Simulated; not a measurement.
# CdH6: what a guessed cell relaxes into, part 2 of 2

The task: take a trial cell of CdH6 to zero force and stress.

DFT PBE, scalar-relativistic, plane waves, PAW. Earlier steps stand in the parts before.

## (4) Relaxation on the finer mesh

The end of the coarse run is made exact in the group found at a tolerance of 0.06 Å and reduced to its primitive cell.

Contents of input.yaml:

```yaml
crystal:
  lattice:
    - [0.0, 3.0216488473, 3.0216488473]
    - [3.0216488473, 0.0, 3.0216488473]
    - [3.0216488473, 3.0216488473, 0.0]
  atoms:
    - { symbol: Cd, position: [0.5, 0.5, 0.5] }
    - { symbol: H, position: [0.5883841922, 0.9116158078, 0.9116158078] }
    - { symbol: H, position: [0.9116158078, 0.5883841922, 0.5883841922] }
    - { symbol: H, position: [0.9116158078, 0.9116158078, 0.5883841922] }
    - { symbol: H, position: [0.5883841922, 0.5883841922, 0.9116158078] }
    - { symbol: H, position: [0.5883841922, 0.9116158078, 0.5883841922] }
    - { symbol: H, position: [0.9116158078, 0.5883841922, 0.9116158078] }
basis:
  ecutwfc: 420
kpoints:
  mp_grid: { grid: [8, 8, 8] }
hamiltonian:
  xc: pbe
scf:
  occupations: { method: gaussian, width: 0.02 }
output:
  forces: true
  stress: true
  eigenvalues: true
relax:
  adjacent_minimum: "off"
  f_tol: 0.01
  max_steps: 80
  cell: { stress_tol: 0.05 }
```

The run is started by

```bash
> dft run input.yaml --threads 1 --pin off --max-ram 2560MiB --backend cpu --events-out ev --progress --plain --runs-dir out
```

Output:

```text
Warning: RAYON_NUM_THREADS=1 ignored (pool sized by the plan → 1); use --threads N
Engine: dft, x86_64-unknown-linux-gnu
Pseudopotentials: kind: paw
Pseudopotential: Cd, paw, valence charge 20, recommended cutoff 420 eV (normal), Cd.paw
Pseudopotential: H, paw, valence charge 1, recommended cutoff 420 eV (normal), H.paw
Functional definition: PBE
  parameter kappa = 0.804
  parameter beta = 0.06672455060314922
  exchange = pbe_x(kappa = kappa, mu = beta*pi^2/3)
  correlation = pbe_c(beta = beta)
Crystal: 7 atoms, lattice volume = 55.177 Å³
Basis set: ecut = 420 eV, 1067 PW (Γ), exchange–correlation on 60×60×60 points (8 copies of the dense FFT grid, shifted against one another)
Bands: 20, of which v1, the nominal top of the filled ones, is band 13 counted from 1 (12 counted from 0)
Symmetry: 24 space group operations
Space group: F-43m (ITA 216), of the structure as read, at distance tolerance 3.8e-5 Å
k-points: 29 of 512 (time reversal used)
Non-local potential: Cd, projectors of the file, l = 0: 3, l = 1: 2, l = 2: 2, l = 3: 1
Non-local potential: H, projectors of the file, l = 0: 2, l = 1: 1
PAW form: soft (Blöchl's): semilocal exchange-correlation on the pseudo side does not see the compensation charge
PAW one-centre angular grid: Cd, 590 points (default); XC on 64 Gauss nodes
PAW one-centre angular grid: H, 110 points (default); XC on 64 Gauss nodes
Initial density: superposition of atomic densities (neutral atoms: chi_scale 0, normalization atom), corrected by the library's trained network
Initial wavefunctions: pseudopotential atomic-orbital guess
Functional: x = pbe(κ = 0.804, μ = 0.2195149727645171), c = pbe(β = 0.06672455060314922)
SCF iter   1: F=—  HF=-8344.080831 eV  |F-HF|=—  |Δ(HF+E_count)|=         —  Δρ=1.30e-2  dr2=1.88e-1  ethr=1.77e-3  ⟨swp⟩=5.3  Hψ=2578  notcnv=0
preconditioner: auto → none  [insulator: Δε(μ)=1.419 eV  Ē_g=13.501 eV  σ=0.020 eV  W_gap=1.00  n_scr=14 (ndim 8)  ℏωp=21.2 eV  f_vac=0.042  D(μ)=0.00/eV (n_scr^D=0)  ε∞_Penn≈3.5]
SCF iter   2: F=—  HF=-8344.021895 eV  |F-HF|=—  |Δ(HF+E_count)|=   5.89e-2  Δρ=2.90e-3  dr2=6.81e-3  ethr=7.24e-4  ⟨swp⟩=2.0  Hψ=976  notcnv=0  defer=65
SCF iter   3: F=—  HF=-8344.023214 eV  |F-HF|=—  |Δ(HF+E_count)|=   1.32e-3  Δρ=1.21e-3  dr2=6.55e-4  ethr=2.62e-5  ⟨swp⟩=2.1  Hψ=790  notcnv=0  defer=65
SCF iter   4: F=—  HF=-8344.023781 eV  |F-HF|=—  |Δ(HF+E_count)|=   5.67e-4  Δρ=3.77e-4  dr2=6.30e-5  ethr=2.52e-6  ⟨swp⟩=2.0  Hψ=903  notcnv=0  defer=65
SCF iter   5: F=—  HF=-8344.023748 eV  |F-HF|=—  |Δ(HF+E_count)|=   3.29e-5  Δρ=8.87e-5  dr2=4.91e-6  ethr=2.42e-7  ⟨swp⟩=2.3  Hψ=824  notcnv=0  defer=65
SCF iter   6: F=—  HF=-8344.023751 eV  |F-HF|=—  |Δ(HF+E_count)|=   3.24e-6  Δρ=1.92e-5  dr2=1.68e-7  ethr=1.89e-8  ⟨swp⟩=2.0  Hψ=735  notcnv=0  defer=65
SCF iter   7: F=-8344.023752 eV  HF=-8344.023752 eV  |F-HF|=3.23e-9  |Δ(HF+E_count)|=   2.60e-7  Δρ=1.41e-6  dr2=1.23e-9  ethr=3.85e-10  ⟨swp⟩=8.7  Hψ=2577  notcnv=0
SCF 1 converged in 7 iterations: F = -8344.023752 eV  dr2 = 1.23e-9
relax step   1: F+E_penalty+E_count = -8344.02375172 eV  Δ(F+E_penalty+E_count) = +0.000e0 eV  max|allowed force component| = 5.382e-4 eV/Å  Δτ_max = 0.0000 Å  P = -0.176 GPa  Ω = 55.177 Å³  (7 SCF iters, dr2 threshold 1.00e-7 eV, accepted)
Crystal: 7 atoms, lattice volume = 54.818 Å³
Initial density: handed on by an earlier stage of this run
Initial wavefunctions: those handed on with the density
iter 1 solved again at ethr=5.78e-7 eV; its pass at ethr=3.10e-3 eV (dr2=1.50e-4 eV) is discarded
SCF iter   1: F=—  HF=-8344.024370 eV  |F-HF|=—  |Δ(HF+E_count)|=         —  Δρ=4.94e-4  dr2=1.91e-4  ethr=5.78e-7  ⟨swp⟩=2.1  Hψ=3163  notcnv=0
preconditioner: auto → none  [insulator: Δε(μ)=1.218 eV  Ē_g=13.459 eV  σ=0.020 eV  W_gap=1.00  n_scr=14 (ndim 8)  ℏωp=21.3 eV  f_vac=0.067  D(μ)=0.00/eV (n_scr^D=0)  ε∞_Penn≈3.5]
SCF iter   2: F=—  HF=-8344.024321 eV  |F-HF|=—  |Δ(HF+E_count)|=   4.87e-5  Δρ=1.64e-4  dr2=1.41e-5  ethr=5.78e-7  ⟨swp⟩=2.1  Hψ=813  notcnv=0
SCF iter   3: F=—  HF=-8344.024306 eV  |F-HF|=—  |Δ(HF+E_count)|=   1.51e-5  Δρ=6.52e-5  dr2=1.85e-6  ethr=5.42e-8  ⟨swp⟩=2.2  Hψ=915  notcnv=0
SCF iter   4: F=—  HF=-8344.024307 eV  |F-HF|=—  |Δ(HF+E_count)|=   1.71e-7  Δρ=2.40e-5  dr2=3.02e-7  ethr=7.12e-9  ⟨swp⟩=2.0  Hψ=786  notcnv=0
SCF iter   5: F=-8344.024307 eV  HF=-8344.024307 eV  |F-HF|=4.72e-9  |Δ(HF+E_count)|=   8.30e-8  Δρ=3.22e-6  dr2=6.07e-9  ethr=2.98e-10  ⟨swp⟩=5.0  Hψ=2161  notcnv=0
SCF 2 converged in 5 iterations: F = -8344.024307 eV  dr2 = 6.07e-9
relax step   2: F+E_penalty+E_count = -8344.02430665 eV  Δ(F+E_penalty+E_count) = -5.549e-4 eV  max|allowed force component| = 1.077e-2 eV/Å  Δτ_max = 0.0006 Å  P = +0.174 GPa  Ω = 54.818 Å³  energy of the carried Pulay correction = +5.321e-4 eV  (5 SCF iters, dr2 threshold 7.75e-8 eV, accepted)
Crystal: 7 atoms, lattice volume = 54.959 Å³
iter 1 solved again at ethr=1.84e-7 eV; its pass at ethr=3.10e-3 eV (dr2=4.80e-5 eV) is discarded
SCF iter   1: F=—  HF=-8344.024210 eV  |F-HF|=—  |Δ(HF+E_count)|=         —  Δρ=2.47e-4  dr2=5.47e-5  ethr=1.84e-7  ⟨swp⟩=2.0  Hψ=3160  notcnv=0
preconditioner: auto → none  [insulator: Δε(μ)=1.210 eV  Ē_g=13.450 eV  σ=0.020 eV  W_gap=1.00  n_scr=14 (ndim 8)  ℏωp=21.3 eV  f_vac=0.070  D(μ)=0.00/eV (n_scr^D=0)  ε∞_Penn≈3.5]
SCF iter   2: F=—  HF=-8344.024191 eV  |F-HF|=—  |Δ(HF+E_count)|=   1.90e-5  Δρ=6.67e-5  dr2=2.55e-6  ethr=1.84e-7  ⟨swp⟩=2.4  Hψ=787  notcnv=0
SCF iter   3: F=—  HF=-8344.024191 eV  |F-HF|=—  |Δ(HF+E_count)|=   7.13e-7  Δρ=2.82e-5  dr2=2.91e-7  ethr=9.81e-9  ⟨swp⟩=2.0  Hψ=896  notcnv=0
SCF iter   4: F=-8344.024190 eV  HF=-8344.024190 eV  |F-HF|=1.06e-8  |Δ(HF+E_count)|=   2.46e-8  Δρ=1.21e-5  dr2=6.02e-8  ethr=2.92e-10  ⟨swp⟩=4.2  Hψ=1678  notcnv=0
SCF 3 converged in 4 iterations: F = -8344.024190 eV  dr2 = 6.02e-8
relax step   3: F+E_penalty+E_count = -8344.02419048 eV  Δ(F+E_penalty+E_count) = +1.162e-4 eV  max|allowed force component| = 9.776e-4 eV/Å  Δτ_max = 0.0006 Å  P = -0.002 GPa  Ω = 54.959 Å³  energy of the carried Pulay correction = +3.225e-4 eV  (4 SCF iters, dr2 threshold 7.58e-8 eV, accepted)
Initial wavefunctions: pseudopotential atomic-orbital guess (no wavefunctions were taken with the density)
iter 1 solved again at ethr=2.15e-8 eV; its pass at ethr=3.10e-3 eV (dr2=5.60e-6 eV) is discarded
SCF iter   1: F=—  HF=-8344.023878 eV  |F-HF|=—  |Δ(HF+E_count)|=         —  Δρ=2.17e-5  dr2=9.90e-8  ethr=2.15e-8  ⟨swp⟩=3.0  Hψ=4223  notcnv=0
preconditioner: auto → none  [insulator: Δε(μ)=1.213 eV  Ē_g=13.448 eV  σ=0.020 eV  W_gap=1.00  n_scr=14 (ndim 8)  ℏωp=21.3 eV  f_vac=0.069  D(μ)=0.00/eV (n_scr^D=0)  ε∞_Penn≈3.5]
SCF iter   2: F=—  HF=-8344.023890 eV  |F-HF|=—  |Δ(HF+E_count)|=   1.23e-5  Δρ=8.99e-6  dr2=1.71e-8  ethr=3.81e-10  ⟨swp⟩=2.0  Hψ=821  notcnv=0
SCF iter   3: F=—  HF=-8344.023890 eV  |F-HF|=—  |Δ(HF+E_count)|=   1.62e-8  Δρ=4.64e-6  dr2=3.55e-9  ethr=6.57e-11  ⟨swp⟩=2.1  Hψ=815  notcnv=0
SCF iter   4: F=-8344.023890 eV  HF=-8344.023890 eV  |F-HF|=7.82e-11  |Δ(HF+E_count)|=   4.95e-9  Δρ=4.61e-7  dr2=4.01e-11  ethr=1.00e-12  ⟨swp⟩=3.0  Hψ=2268  notcnv=0
SCF 4 converged in 4 iterations: F = -8344.023890 eV  dr2 = 4.01e-11
relax step   4: F+E_penalty+E_count = -8344.02389024 eV  Δ(F+E_penalty+E_count) = +3.002e-4 eV  max|allowed force component| = 1.083e-3 eV/Å  Δτ_max = 0.0000 Å  P = -0.005 GPa  Ω = 54.959 Å³  stress off target by 5.46e-3 GPa  SCF on the basis re-selected at this cell (its energy is not comparable with the rows above)  (4 SCF iters)
basis re-selected at this cell: Δ(F+E_penalty+E_count) = +3.002e-4 eV, ΔP = -0.003 GPa vs the last step (what re-selecting the basis moved, of the pressure what is left beyond the Pulay correction that the steps carried, after the strain that the cell walked since its last selection, with what the two solves' SCF thresholds leave and, on support functions, any second-order correction that the steps lacked; it is no measure of the basis error at this ecutwfc). This SCF's stress stands 5.46e-3 GPa from its target on what of the cell is left free (relax.cell.stress_tol is 5.00e-2 GPa) and its largest allowed force component is 1.08e-3 eV/Å (relax.f_tol is 1.00e-2 eV/Å): within both
SCF converged after 4 iterations
Free energy (F): -8344.023890 eV
Harris-Foulkes:  -8344.023890 eV  (|F-HF|=7.82e-11)
Internal energy: -8344.023890 eV  (E = F + TS)
E sigma→0 (E₀):  -8344.023890 eV
Fermi energy:    5.260085 eV
--- Per-component energies (eV) ---
  E_band       = -574.978302
  E_kinetic    = 580.375776
  E_local      = -4130.495732  (includes V_loc(G=0)·N_el)
  E_nonlocal   = 40.788138
  E_hartree    = 1882.747925
  E_xc         = -228.751152
  E_vxc        = -289.141873  (∫ρ·V_xc dr)
  E_paw        = -4085.049446  (= ΣΔE_a)
  E_vpaw       = -541.995043  (= ΣTr[D̂ρ^β])
  E_aug_tail   = -0.005666  (compensation charges beyond the density's cutoff)
  E_ewald      = -2403.633734
  E_smearing   = -0.000000  (= −TS)
  E_closure    = 0.000000  (closes the sum)
  Σ components = -8344.023890   (vs F -8344.023890, Δ=0.00e0)
--- Forces (eV/Å), atoms counted from 1 ---
  atom   1  Cd    -0.00000000    -0.00000000    -0.00000000
  atom   2  H     -0.00108265     0.00000000     0.00000000
  atom   3  H      0.00108265     0.00000000     0.00000000
  atom   4  H     -0.00000000     0.00000000    -0.00108265
  atom   5  H      0.00000000     0.00000000     0.00108265
  atom   6  H      0.00000000     0.00108265     0.00000000
  atom   7  H     -0.00000000    -0.00108265     0.00000000
  max |Σ_I F_I| component: 4.25e-17 eV/Å
--- Stress (GPa, compression-positive) ---
       -0.005459      -0.000000      -0.000000
       -0.000000      -0.005459       0.000000
        0.000000       0.000000      -0.005459
  P = ⅓ Tr σ = -0.0055 GPa (-0.055 kbar)
--- Band table (eV; the first three rows and the last of 29) ---
  k-point 0: bands = ["-97.2658", "-58.3259", "-58.3259", "-58.3259", "-6.6772", "-3.5548", "-3.5548", "-3.5548", "-3.2116", "-3.2116", "4.6534", "4.6534", "4.6534", "6.0717", "10.5957", "10.5957", "10.6642", "10.6642", "10.6642", "14.6415"]
  k-point 1: bands = ["-97.2658", "-58.3259", "-58.3259", "-58.3259", "-6.5892", "-3.5311", "-3.5311", "-3.5111", "-3.2089", "-3.2089", "3.5174", "4.5131", "4.5131", "6.8672", "9.9773", "9.9773", "10.6084", "11.3664", "11.3664", "15.1966"]
  k-point 2: bands = ["-97.2658", "-58.3261", "-58.3259", "-58.3259", "-6.3734", "-3.4825", "-3.4825", "-3.3406", "-3.1908", "-3.1908", "1.8621", "4.2002", "4.2002", "7.3972", "9.3000", "9.3000", "11.2385", "12.4808", "12.4808", "14.2895"]
  k-point 28: bands = ["-97.2658", "-58.3262", "-58.3262", "-58.3261", "-5.8890", "-3.3417", "-3.3142", "-3.1702", "-3.1638", "-2.4227", "0.4137", "1.7653", "2.0795", "7.9113", "8.9749", "9.8379", "12.5631", "14.2233", "15.8605", "16.9890"]
--- Relaxed structure (3 steps of the walk, 3 accepted, 1 SCFs on fresh bases) ---
  F+E_penalty+E_count = -8344.02389024 eV   max|allowed force component| = 1.083e-3 eV/Å   (the final SCF, on the basis selected at the relaxed cell)
  cell:  # Å, volume = 54.9594 Å³
    - [-2.1336870387750286e-34, 3.0176622675194587, 3.0176622675194587]
    - [3.0176622675194587, 3.783313734424975e-33, 3.0176622675194587]
    - [3.0176622675194587, 3.0176622675194587, 5.276894661567495e-33]
  atoms:
    - { symbol: Cd, position: [0.49999999999999994, 0.49999999999999994, 0.49999999999999994] }
    - { symbol: H, position: [0.5881827081926514, 0.9118172918073484, 0.9118172918073483] }
    - { symbol: H, position: [0.9118172918073484, 0.5881827081926514, 0.5881827081926515] }
    - { symbol: H, position: [0.9118172918073484, 0.9118172918073484, 0.5881827081926514] }
    - { symbol: H, position: [0.5881827081926514, 0.5881827081926514, 0.9118172918073484] }
    - { symbol: H, position: [0.5881827081926514, 0.9118172918073484, 0.5881827081926515] }
    - { symbol: H, position: [0.9118172918073484, 0.5881827081926514, 0.9118172918073483] }
```

Wall time 22 s (1 thread of Intel Xeon at 2.50GHz (Skylake/Cascade Lake), shared host); peak memory 0.37 GiB.

The steps of the relaxation:

| step | E - E(step 1) (eV/cell) | largest force component (eV/Å) | pressure (GPa) | volume (Å³) |
| --- | --- | --- | --- | --- |
| 1 | 0.0000 | 0.0005 | -0.18 | 55.18 |
| 2 | -0.0006 | 0.0108 | 0.17 | 54.82 |
| 3 | -0.0004 | 0.0010 | 0.00 | 54.96 |
| 4 | -0.0001 | 0.0011 | -0.01 | 54.96 |

Step 1 is the start. Step 4 repeats the geometry before it on a plane-wave basis chosen anew for that cell, so its energy need not be comparable with the rows above.

Lengths and angles in the start's conventional setting:

|  | before | after | change |
| --- | --- | --- | --- |
| a (Å) | 6.043 | 6.035 | -0.1 % |
| b (Å) | 6.043 | 6.035 | -0.1 % |
| c (Å) | 6.043 | 6.035 | -0.1 % |
| volume (Å³/atom) | 7.88 | 7.85 | -0.4 % |
| shortest distance (Å) | 1.381 | 1.381 | 0.0 % |
| space group (0.01 Å) | F-43m | F-43m | same |

Forces and stress were held to the start's 24 operations: a distortion of lower symmetry was not tested.

## (5) What came out

The summary covers parts 1 to 2. Changes of volume or cell count from the first structure of part 1.

```
                                                              quantity                                                                      value
                                symmetry at the end (tolerance 0.02 Å)                                                space group F-43m (No. 216)
                                                     conventional cell  a = 6.035 Å, b = 6.035 Å, c = 6.035 Å, α = 90.00°, β = 90.00°, γ = 90.00°
                                                                volume                                                               7.85 Å³/atom
energy over the elements (uncorrected; H, N, O, F and Cl as molecules)                                                              +0.81 eV/atom
                                                       gap on the mesh                                                                    1.21 eV
```

**Reading.** The space group F-43m (No. 216) is kept, and the volume per atom shrinks by 15.3 % from the first guess. The formation energy is positive, so the separate elements lie lower. No finished test with a distortion of lower symmetry is shown, so the end may be a saddle point.
